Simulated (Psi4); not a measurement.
# AlH3Br− (SMILES [AlH3-][Br]) at 3 levels

Wanted: a comparison of 3 runs (BLYP/3-21G, B3PW91/cc-pVTZ, TPSS/cc-pVTZ) of AlH3Br−. Input form: a Python script.

The results are computed with Psi4 1.11.

3 further runs of the same task are left out: 1 that didn't finish, 2 set aside as unsound or not needed.

### Step 1. The structure to begin with

AlH3Br−: 5 atoms, total charge -1, spin state singlet. As SMILES, `[AlH3-][Br]`. Geometry: a GFN2-xTB relaxation, a rough one for these elements and not checked as a minimum.

Bond lengths: Al1–Br2 2.304 Å, Al1–H3 1.604 Å, Al1–H4 1.604 Å, Al1–H5 1.604 Å. Angles: Br2–Al1–H3 106.9°, Br2–Al1–H4 106.9°, Br2–Al1–H5 106.9°, H3–Al1–H4 112.0°, H3–Al1–H5 111.9°, H4–Al1–H5 111.9°.

### Step 2. Energy and gradient at BLYP/3-21G (run 1)

albrh3.xyz

```xyz
5
AlBrH3
Al     0.111890    -0.001540    -0.142390
Br    -1.314590     0.020460     1.667290
H      0.134100     1.487580    -0.738230
H     -0.483530    -1.058610    -1.191520
H      1.552130    -0.447890     0.404850
```

albrh3.py

```python
import psi4

psi4.set_memory('1600 MB')
psi4.set_num_threads(1)
psi4.set_output_file('albrh3.out', False)

with open('albrh3.xyz') as f:
    atoms = ''.join(f.readlines()[2:])
molecule = psi4.geometry('-1 1\n' + atoms + 'symmetry c1')

psi4.set_options({
    'basis': '3-21G',
    'reference': 'rks',
    'puream': True,
    'e_convergence': 1e-09,
    'd_convergence': 1e-08,
    'scf_type': 'pk',
    'dft_radial_points': 99,
    'dft_spherical_points': 590,
})

e, wfn = psi4.gradient('BLYP', molecule=molecule, return_wfn=True)
psi4.oeprop(wfn, 'LOWDIN_CHARGES', 'QUADRUPOLE', 'DIPOLE')
print('gradient / Eh bohr^-1')
print(e.np.round(6))
print(f'energy = {wfn.energy():.10f} Eh')
for k, v in sorted(psi4.core.scalar_variables().items()):
    print(f'{k:45s} {v:18.10f}')
```

Run with:

```
$ python albrh3.py
```

albrh3.out:

```text
[...]
  Running in c1 symmetry.
[...]
  Nuclear repulsion =  135.491188505675325
[...]
  Multiplicity = 1
[...]
  Nalpha       = 26
  Nbeta        = 26
[...]
    Number of basis functions: 41
[...]
   @RKS iter   1: -2804.54509751868409   -1.41133e+00   1.34398e-02 DIIS/ADIIS
[...]
   @RKS iter   9: -2804.72873027347987    0.00000e+00   1.25403e-09 DIIS
[...]
  @RKS Final Energy: -2804.72873027347987
   => Energetics <=
    Nuclear Repulsion Energy =            135.4911885056753249
    One-Electron Energy =               -4190.2715352867098773
    Two-Electron Energy =                1361.4320096351800657
    DFT Exchange-Correlation Energy =    -111.3803931276257941
    Empirical Dispersion Energy =           0.0000000000000000
    VV10 Nonlocal Energy =                  0.0000000000000000
    Total Energy =                      -2804.7287302734798686
[...]
  -Total Gradient:
     Atom            X                  Y                   Z
    ------   -----------------  -----------------  -----------------
       1       -0.013795642060     0.000226700309     0.017414417435
       2        0.025181088744    -0.000417886258    -0.031938772532
       3       -0.001962265584    -0.010051258310     0.006383516497
       4        0.002189525165     0.007184088740     0.009498352229
       5       -0.011610769276     0.003058386393    -0.001360224946
[...]
```

Standard output:

```text
gradient / Eh bohr^-1
[[-0.013796  0.000227  0.017414]
 [ 0.025181 -0.000418 -0.031939]
 [-0.001962 -0.010051  0.006384]
 [ 0.00219   0.007184  0.009498]
 [-0.011611  0.003058 -0.00136 ]]
energy = -2804.7287302735 Eh
CURRENT ENERGY                                  -2804.7287302735
CURRENT REFERENCE ENERGY                        -2804.7287302735
DD SOLVATION ENERGY                                 0.0000000000
DFT FUNCTIONAL TOTAL ENERGY                     -2804.7287302735
DFT TOTAL ENERGY                                -2804.7287302735
DFT VV10 ENERGY                                     0.0000000000
DFT XC ENERGY                                    -111.3803931276
GRID ELECTRONS ALPHA                               25.9999986776
GRID ELECTRONS BETA                                25.9999986776
GRID ELECTRONS TOTAL                               51.9999973553
NUCLEAR REPULSION ENERGY                          135.4911885057
ONE-ELECTRON ENERGY                             -4190.2715352867
PCM POLARIZATION ENERGY                             0.0000000000
PE ENERGY                                           0.0000000000
SCF ITERATION ENERGY                            -2804.7287302735
SCF ITERATIONS                                      9.0000000000
SCF TOTAL ENERGY                                -2804.7287302735
TWO-ELECTRON ENERGY                              1361.4320096352
XC GRID RADIAL POINTS                              99.0000000000
XC GRID SPHERICAL POINTS                          590.0000000000
XC GRID TOTAL POINTS                           277160.0000000000
```

It took 4.2 s on 1 thread of INTEL XEON PLATINUM 8581C at 2.30GHz (Emerald Rapids), shared host; peak memory 0.45 GiB.

### Step 3. The energy at B3PW91/cc-pVTZ (density fitting) (run 2)

albrh3.py

```python
import psi4

psi4.set_memory(1600000000)
psi4.set_num_threads(1)
psi4.core.set_output_file('psi4.out', False)

molecule = psi4.geometry("""
-1 1
Al
Br 1 2.304403
H 1 1.604056 2 106.94297
H 1 1.603931 3 111.96225 2 116.73852
H 1 1.604055 4 111.90552 3 -126.52665
""")

psi4.set_options(dict(basis='cc-pVTZ', reference='rks', scf_type='disk_df'))

E = psi4.energy('b3pw91', molecule=molecule)
print('E =', round(E, 9))
```

Run with:

```
$ python albrh3.py
```

psi4.out:

```text
[...]
  Running in c1 symmetry.
[...]
  Nuclear repulsion =  135.491164928514365
[...]
  Multiplicity = 1
[...]
  Nalpha       = 26
  Nbeta        = 26
[...]
    Number of basis functions: 119
[...]
   @DF-RKS iter   1: -2818.18228983247400   -1.53317e+00   1.04194e-02 DIIS/ADIIS
[...]
   @DF-RKS iter   7: -2818.53896402455393   -6.92376e-08   8.79575e-07 DIIS
[...]
  @DF-RKS Final Energy: -2818.53896402455393
   => Energetics <=
    Nuclear Repulsion Energy =            135.4911649285143653
    One-Electron Energy =               -4202.8673014382757174
    Two-Electron Energy =                1338.3661832400050571
    DFT Exchange-Correlation Energy =     -89.5290107547980938
    Empirical Dispersion Energy =           0.0000000000000000
    VV10 Nonlocal Energy =                  0.0000000000000000
    Total Energy =                      -2818.5389640245539340
[...]
 Multipole Moments:
 ------------------------------------------------------------------------------------
     Multipole            Electronic (a.u.)      Nuclear  (a.u.)        Total (a.u.)
 ------------------------------------------------------------------------------------
 L = 1.  Multiply by 2.5417464519 to convert [e a0] to [Debye]
 Dipole X            :         -0.0019364            0.0011157           -0.0008207
 Dipole Y            :          0.0019691           -0.0012313            0.0007378
 Dipole Z            :         11.7756532           -9.8924487            1.8832045
 Magnitude           :                                                    1.8832049
[...]
```

Standard output:

```text
E = -2818.538964025
```

Run time: 6.6 s. Hardware: 1 thread of INTEL XEON PLATINUM 8581C at 2.30GHz (Emerald Rapids), shared host; peak memory 1.2 GiB.

### Step 4. A single-point energy at TPSS/cc-pVTZ (sfX2C, density fitting, IEF-PCM carbon tetrachloride) (run 3)

albrh3.py

```python
import psi4

psi4.set_memory(1600000000)
psi4.set_num_threads(1)
psi4.set_output_file('run.log', False)

molecule = psi4.geometry("""
-1 1
Al     0.21144146    -0.00291018    -0.26907810
Br    -2.48421507     0.03866380     3.15072147
H      0.25341227     2.81111879    -1.39505252
H     -0.91373927    -2.00048297    -2.25164647
H      2.93310061    -0.84638943     0.76505562
units au
symmetry c1
no_reorient
no_com
""")

psi4.set_options({
    'basis': 'cc-pVTZ',
    'reference': 'rks',
    'scf_type': 'df',
    'relativistic': 'x2c',
    'pcm': True,
})
psi4.pcm_helper("""
  Units = Angstrom
  Medium {
    SolverType = IEFPCM
    Solvent = CCl4
  }
  Cavity {
    Type = GePol
    RadiiSet = UFF
    Scaling = False
    Area = 0.3
    Mode = Implicit
  }
""")

e_tot = psi4.energy('tpss')
print(f'tpss energy: {e_tot:.10f} Eh')
for k, v in sorted(psi4.core.scalar_variables().items()):
    print(f'{k:45s} {v:18.10f}')
```

Run with:

```
$ python albrh3.py
```

run.log:

```text
[...]
  Running in c1 symmetry.
[...]
  Nuclear repulsion =  135.491188509525500
[...]
  Multiplicity = 1
[...]
  Nalpha       = 26
  Nbeta        = 26
[...]
    Number of basis functions: 119
[...]
    WARNING: The X2C and Dirac Hamiltonians have substatially different eigenvalues!
             This is probably caused by the recontraction of the basis set.
[...]
   @DF-RKS iter   1: -2843.16213333632413   -1.48325e+00   1.17816e-02 DIIS/ADIIS
[...]
   @DF-RKS iter   8: -2843.62304982468686   -2.48842e-08   3.72535e-07 DIIS
[...]
  @DF-RKS Final Energy: -2843.62304982468686
   => Energetics <=
    Nuclear Repulsion Energy =            135.4911885095255002
    One-Electron Energy =               -4230.6416457236091446
    Two-Electron Energy =                1363.0551214260619872
    DFT Exchange-Correlation Energy =    -111.4804933914078617
    Empirical Dispersion Energy =           0.0000000000000000
    VV10 Nonlocal Energy =                  0.0000000000000000
    PCM Polarization Energy =              -0.0472206452571633
    Total Energy =                      -2843.6230498246868592
[...]
 Multipole Moments:
 ------------------------------------------------------------------------------------
     Multipole            Electronic (a.u.)      Nuclear  (a.u.)        Total (a.u.)
 ------------------------------------------------------------------------------------
 L = 1.  Multiply by 2.5417464519 to convert [e a0] to [Debye]
 Dipole X            :         82.4664856          -81.9260149            0.5404708
 Dipole Y            :         -1.2874829            1.2796470           -0.0078359
 Dipole Z            :       -104.5826843          103.8955928           -0.6870915
 Magnitude           :                                                    0.8742224
[...]
```

The script printed:

```text
tpss energy: -2843.6230498247 Eh
CURRENT ENERGY                                  -2843.6230498247
CURRENT REFERENCE ENERGY                        -2843.6230498247
DD SOLVATION ENERGY                                 0.0000000000
DFT FUNCTIONAL TOTAL ENERGY                     -2843.5758291794
DFT TOTAL ENERGY                                -2843.5758291794
DFT VV10 ENERGY                                     0.0000000000
DFT XC ENERGY                                    -111.4804933914
GRID ELECTRONS ALPHA                               26.0000014320
GRID ELECTRONS BETA                                26.0000014320
GRID ELECTRONS TOTAL                               52.0000028640
NUCLEAR REPULSION ENERGY                          135.4911885095
ONE-ELECTRON ENERGY                             -4230.6416457236
PCM POLARIZATION ENERGY                            -0.0472206453
PE ENERGY                                           0.0000000000
SCF ITERATION ENERGY                            -2843.6230498247
SCF ITERATIONS                                      8.0000000000
SCF TOTAL ENERGY                                -2843.6230498247
TWO-ELECTRON ENERGY                              1363.0551214261
XC GRID RADIAL POINTS                              75.0000000000
XC GRID SPHERICAL POINTS                          302.0000000000
XC GRID TOTAL POINTS                           108822.0000000000
```

Wall time 18 s (1 thread of INTEL XEON PLATINUM 8581C at 2.30GHz (Emerald Rapids), shared host); peak memory 1.5 GiB.

### Step 5. Overview of the runs

| run | level | task | integrals | energy (Eh) | HOMO energy (eV) | LUMO energy (eV) | HOMO–LUMO gap (eV) | wall time |
| --- | --- | --- | --- | --- | --- | --- | --- | --- |
| 1 | BLYP/3-21G | gradient | pk | -2804.728730 | -0.56 | 5.18 | 5.74 | 4.2 s |
| 2 | B3PW91/cc-pVTZ (density fitting) | energy | disk_df | -2818.538964 | -2.29 | 5.00 | 7.29 | 6.6 s |
| 3 | TPSS/cc-pVTZ (sfX2C, density fitting, IEF-PCM carbon tetrachloride) | energy | df | -2843.623050 | -4.07 | 2.12 | 6.19 | 18 s |

### Step 6. Outcome

```
                                                    quantity           value
                                         run 3: total energy  -2843.62305 Eh
                                          run 3: HOMO energy        -4.07 eV
                                          run 3: LUMO energy         2.12 eV
run 3: HOMO–LUMO gap (to an unbound level, set by the basis)         6.19 eV
                           run 3: solvent term in the energy   -124.0 kJ/mol
```

The HOMO–LUMO gap runs from 5.74 eV (BLYP/3-21G) to 7.29 eV (B3PW91/cc-pVTZ). The two ends differ in method and basis. The empty levels of an anion lie above zero and hang on the basis. Totals of different functionals can't be ranked against each other. Some runs of one species differ in core potentials or relativity; totals across that change don't compare. All runs together took 29 s, the longest 18 s.
